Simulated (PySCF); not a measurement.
# C₁₀H₁₀Cl₄Cr₂: open-shell or spin-flip excitations

Aim: compute the open-shell or spin-flip excitations of C₁₀H₁₀Cl₄Cr₂.

Programs: PySCF 2.14.0, with routines of our own; each step states its level. All values are computed. Atoms count from 0.

## Step 1: The system as given

26 atoms, charge 0, multiplicity 7; geometry from: GFN2-xTB.

## Step 2: Open-shell or spin-flip excitations: unrestricted TDA PBE0/def2-SVP Cr:def2-TZVP

The job: settings as JSON, then the geometry in Å.

```
{"job": {"kind": "uabs", "xc": "PBE0", "basis": {"default": "def2-SVP", "Cr": "def2-TZVP"}, "nstates": 15, "tda": true, "pol": false}, "charge": 0, "multiplicity": 7}
Cr     1.399510     1.159530    -0.122920
Cl     1.420560     0.975780    -2.316830
Cl    -0.972090     1.158230    -0.110590
Cr    -1.403860    -1.164060     0.128350
Cl    -1.421030    -0.974130     2.321720
Cl     0.967640    -1.162640     0.106820
C      2.354900     1.250090     1.875290
C      3.374400     1.395070     0.899180
C      3.128500     2.593040     0.190730
C      1.941940     3.166920     0.703150
C      1.477590     2.336380     1.755140
C     -3.085520    -1.160040    -1.336830
C     -1.905860    -1.577490    -1.992280
C     -1.487340    -2.781600    -1.396500
C     -2.398360    -3.113760    -0.366730
C     -3.398390    -2.105910    -0.336760
H      2.315400     0.487400     2.637190
H      4.261640     0.784800     0.819890
H      3.782460     3.040760    -0.544700
H      1.551760     4.140840     0.450800
H      0.647580     2.552380     2.409260
H     -3.700500    -0.321600    -1.625700
H     -1.462830    -1.110970    -2.857460
H     -0.664340    -3.395460    -1.730560
H     -2.421760    -4.041660     0.185700
H     -4.301960    -2.131920     0.254630
```

With the program's defaults for keys left out, this is: unrestricted TDA PBE0/def2-SVP Cr:def2-TZVP, vertical, gas phase, core orbitals frozen in the response.

Run with:

```console
$ OMP_NUM_THREADS=4 python excited_run.py task.json out
```

This one command runs all jobs of the session in turn.

Output:

```text
coarse grid: 116688 points
cycle   1  E = -4313.0784482498  dE =  4.133e+00  |g| = 2.286e+00  |ddm| = 5.082e+00
cycle   2  E = -4299.8363821537  dE =  1.324e+01  |g| = 4.787e+00  |ddm| = 1.391e+01
cycle   3  E = -4312.9855990388  dE = -1.315e+01  |g| = 2.301e+00  |ddm| = 1.394e+01
cycle   4  E = -4313.5001685885  dE = -5.146e-01  |g| = 1.945e+00  |ddm| = 3.886e-01
cycle   5  E = -4313.9473647136  dE = -4.472e-01  |g| = 1.568e+00  |ddm| = 1.123e+00
cycle   6  E = -4314.3023704989  dE = -3.550e-01  |g| = 1.178e+00  |ddm| = 1.109e+00
cycle   7  E = -4314.7466056503  dE = -4.442e-01  |g| = 2.996e-01  |ddm| = 9.423e-01
cycle   8  E = -4314.7843990756  dE = -3.779e-02  |g| = 1.206e-01  |ddm| = 4.500e-01
cycle   9  E = -4314.7894077636  dE = -5.009e-03  |g| = 5.980e-02  |ddm| = 1.605e-01
cycle  10  E = -4314.7909542390  dE = -1.546e-03  |g| = 2.192e-02  |ddm| = 6.323e-02
cycle  11  E = -4314.7912236808  dE = -2.694e-04  |g| = 6.123e-03  |ddm| = 3.461e-02
cycle  12  E = -4314.7912940241  dE = -7.034e-05  |g| = 2.976e-03  |ddm| = 1.872e-02
cycle  13  E = -4314.7913225679  dE = -2.854e-05  |g| = 2.339e-03  |ddm| = 1.147e-02
cycle  14  E = -4314.7913496529  dE = -2.708e-05  |g| = 9.973e-04  |ddm| = 1.850e-02
cycle  15  E = -4314.7913523288  dE = -2.676e-06  |g| = 6.625e-04  |ddm| = 5.908e-03
final grid: 239296 points
cycle  16  E = -4314.7913844898  dE =  5.263e-07  |g| = 1.696e-03  |ddm| = 4.250e-03
cycle  17  E = -4314.7913735148  dE =  1.098e-05  |g| = 5.816e-03  |ddm| = 5.372e-03
cycle  18  E = -4314.7913855432  dE = -1.203e-05  |g| = 5.090e-04  |ddm| = 4.122e-03
cycle  19  E = -4314.7913856811  dE = -1.380e-07  |g| = 8.508e-05  |ddm| = 6.831e-04
cycle  20  E = -4314.7913857127  dE = -3.154e-08  |g| = 7.769e-05  |ddm| = 4.291e-04
cycle  21  E = -4314.7913857305  dE = -1.789e-08  |g| = 8.121e-05  |ddm| = 4.479e-04
cycle  22  E = -4314.7913857342  dE = -3.621e-09  |g| = 1.953e-05  |ddm| = 1.015e-04
cycle  23  E = -4314.7913857356  dE = -1.406e-09  |g| = 1.423e-05  |ddm| = 1.180e-04
cycle  24  E = -4314.7913857359  dE = -3.483e-10  |g| = 5.250e-06  |ddm| = 5.814e-05
converged SCF energy = -4314.7913857359

<S^2> of the reference = 12.1420 (exact 12.0000)

Excitations
state   eV       nm        f      <S^2>   main configurations
  1   1.6878    734.6   0.01348  12.165   H-1a->La 0.28, Ha->L+1a 0.26, Ha->La 0.15, H-5a->La 0.09  MC
  2   1.7378    713.5   0.00319  12.170   Ha->La 0.30, H-1a->L+1a 0.26, H-1a->La 0.11  MC
  3   1.8272    678.5   0.00002  12.161   H-4a->La 0.33, H-3a->L+1a 0.12, Ha->L+3a 0.11  MC
  4   1.8616    666.0   0.00074  12.161   H-4a->L+1a 0.23, H-3a->La 0.17, H-1a->L+2a 0.11  MC
  5   2.0555    603.2   0.00002  12.162   H-8a->La 0.29, H-2a->La 0.22, H-10a->L+1a 0.19, H-6a->L+1a 0.09  MC
  6   2.1273    582.8   0.00082  12.150   H-10a->La 0.26, H-8a->L+1a 0.25, H-2a->L+1a 0.15, H-6a->La 0.12  MC
  7   2.2213    558.2   0.00071  12.172   H-4a->L+2a 0.42, H-3a->L+2a 0.28, H-16a->L+2a 0.11  MC
  8   2.2470    551.8   0.00061  12.173   H-4a->L+3a 0.45, H-3a->L+3a 0.25, H-16a->L+3a 0.09  MC
  9   2.2994    539.2   0.00000  12.198   H-4a->La 0.22, Ha->L+3a 0.18, H-1a->L+2a 0.14, Ha->L+2a 0.09  MC
 10   2.3275    532.7   0.00039  12.198   H-4a->L+1a 0.15, H-1a->L+2a 0.15, Ha->L+3a 0.14, H-3a->La 0.14  MC
 11   3.0173    410.9   0.00689  12.257   H-2a->L+2a 0.27, H-8a->L+2a 0.23, H-10a->L+2a 0.19, H-6a->L+2a 0.12  MC
 12   3.0298    409.2   0.00523  12.257   H-2a->L+3a 0.27, H-8a->L+3a 0.20, H-10a->L+3a 0.19, H-6a->L+3a 0.15  MC
 13   3.2672    379.5   0.00000  13.075   H-2a->La 0.58, H-8a->La 0.12, H-3a->L+1a 0.10  LMCT
 14   3.4030    364.3   0.00055  13.024   H-3a->La 0.29, H-2a->L+1a 0.28, H-4a->L+1a 0.18, H-10a->La 0.08  LMCT
 15   3.4073    363.9   0.00142  12.668   H-1a->La 0.46, Ha->L+1a 0.29, H-1a->L+1a 0.13  LMCT
```

It took 11 min on 4 threads of Arm Neoverse V2, shared host; peak memory 2.7 GiB.

Key values:

```tsv
quantity	value
⟨S²⟩	12.142
```

Löwdin spin populations:

Cr0 3.08; Cl1 0.06; Cl2 -0.01; Cr3 3.08; Cl4 0.06; Cl5 -0.01; C6 -0.03; C7 -0.02; C8 -0.04; C9 -0.02; C10 -0.04; C11 -0.05; C12 0.00; C13 -0.06; C14 -0.01; C15 -0.02; H16 0.00; H17 0.00; H18 0.00; H19 0.00; H20 0.00; H21 0.00; H22 0.00; H23 0.00; H24 0.00; H25 0.00

## Step 3: Open-shell or spin-flip excitations: unrestricted TDA B97-D/def2-SVP Cr:def2-TZVP

Settings changed since step 2:

```diff
@@ -1,2 +1,2 @@
-{"job": {"kind": "uabs", "xc": "PBE0", "basis": {"default": "def2-SVP", "Cr": "def2-TZVP"}, "nstates": 15, "tda": true, "pol": false}, "charge": 0, "multiplicity": 7}
+{"job": {"kind": "uabs", "xc": "B97-D", "basis": {"default": "def2-SVP", "Cr": "def2-TZVP"}, "nstates": 10, "tda": true}, "charge": 0, "multiplicity": 7}
 Cr     1.399510     1.159530    -0.122920
```

Level: unrestricted TDA B97-D/def2-SVP Cr:def2-TZVP, vertical, gas phase, core orbitals frozen in the response.

Output:

```text
coarse grid: 116688 points
cycle   1  E = -4307.8192342047  dE =  1.077e+01  |g| = 5.661e+00  |ddm| = 5.408e+00
cycle   2  E = -4205.3042784011  dE =  1.025e+02  |g| = 9.121e+00  |ddm| = 5.410e+01
cycle   3  E = -4266.6466697426  dE = -6.134e+01  |g| = 1.077e+01  |ddm| = 5.222e+01
cycle   4  E = -4264.8937580710  dE =  1.753e+00  |g| = 1.090e+01  |ddm| = 1.418e+00
cycle   5  E = -4264.2890091035  dE =  6.047e-01  |g| = 1.092e+01  |ddm| = 1.097e+00
cycle   6  E = -4264.2628128243  dE =  2.620e-02  |g| = 1.091e+01  |ddm| = 9.850e-01
cycle   7  E = -4264.2637044053  dE = -8.916e-04  |g| = 1.091e+01  |ddm| = 6.435e-02
cycle   8  E = -4264.2641853665  dE = -4.810e-04  |g| = 1.091e+01  |ddm| = 5.794e-03
cycle   9  E = -4264.2059040492  dE =  5.828e-02  |g| = 1.092e+01  |ddm| = 3.960e-01
cycle  10  E = -4215.1132616025  dE =  4.909e+01  |g| = 1.628e+01  |ddm| = 1.662e+01
cycle  11  E = -3881.7675519973  dE =  3.333e+02  |g| = 1.508e+01  |ddm| = 3.315e+02
...
cycle 183  E = -4316.6907029715  dE = -4.781e-09  |g| = 4.825e-05  |ddm| = 1.068e-04
cycle 184  E = -4316.6907029750  dE = -3.523e-09  |g| = 3.786e-05  |ddm| = 8.993e-05
cycle 185  E = -4316.6907029776  dE = -2.576e-09  |g| = 2.854e-05  |ddm| = 7.607e-05
cycle 186  E = -4316.6907029794  dE = -1.783e-09  |g| = 2.192e-05  |ddm| = 6.430e-05
cycle 187  E = -4316.6907029806  dE = -1.230e-09  |g| = 1.833e-05  |ddm| = 5.485e-05
cycle 188  E = -4316.6907029815  dE = -8.922e-10  |g| = 1.557e-05  |ddm| = 4.622e-05
cycle 189  E = -4316.6907029827  dE = -1.158e-09  |g| = 5.003e-05  |ddm| = 2.949e-04
cycle 190  E = -4316.6907029572  dE =  2.542e-08  |g| = 2.657e-04  |ddm| = 2.620e-04
cycle 191  E = -4316.6907029830  dE = -2.573e-08  |g| = 4.305e-05  |ddm| = 1.880e-04
cycle 192  E = -4316.6907029838  dE = -8.622e-10  |g| = 9.967e-06  |ddm| = 6.506e-05
converged SCF energy = -4316.6907029838

Static polarisability (au): isotropic 214.475, principal 159.677 195.260 288.487

<S^2> of the reference = 12.2087 (exact 12.0000)

Excitations
state   eV       nm        f      <S^2>   main configurations
  1   1.3787    899.3   0.01030  12.291   Ha->La 0.96  MC
  2   1.4170    875.0   0.00001  12.313   H-1a->La 0.94  MC
  3   1.4763    839.8   0.00000  12.258   H-2a->La 0.97  MC
  4   1.6236    763.6   0.00046  12.361   H-3a->La 0.96  MC
  5   1.6579    747.8   0.00158  12.294   Ha->L+1a 0.89, H-1a->L+1a 0.08  MC
  6   1.6767    739.5   0.00654  12.304   H-1a->L+1a 0.90  MC
  7   1.7573    705.5   0.00032  12.259   H-2a->L+1a 0.90  MC
  8   1.7799    696.6   0.00000  12.462   H-4a->La 0.95  MC
  9   1.8737    661.7   0.00000  12.337   H-3a->L+1a 0.67, Ha->L+3a 0.16, H-1a->L+2a 0.13  MC
 10   1.9483    636.4   0.00000  12.317   Ha->L+2a 0.87  MC
```

Run time: 27 min. Hardware: 4 threads of Arm Neoverse V2, shared host; peak memory 2.2 GiB.

Key values:

```tsv
quantity	value
⟨S²⟩	12.209
```

## Step 4: Summary of results

| quantity | value |
| --- | --- |
| lowest and brightest state of nearly pure spin, of 15 (step 2, unrestricted TDA PBE0/def2-SVP Cr:def2-TZVP) | 1.69 eV; 1.69 eV, f = 0.013 |
| lowest and brightest state of nearly pure spin, of 10 (step 3, unrestricted TDA B97-D/def2-SVP Cr:def2-TZVP) | 1.38 eV; 1.38 eV, f = 0.010 |

In words: States whose ⟨S²⟩ lies well above the reference's are mixtures of spin states, an artefact of the unrestricted response, and are left out of the summary. The lowest state of nearly pure spin runs from 1.38 to 1.69 eV over the runs. The geometry comes from tight binding, which is rough for metal atoms, and these values hang on it.
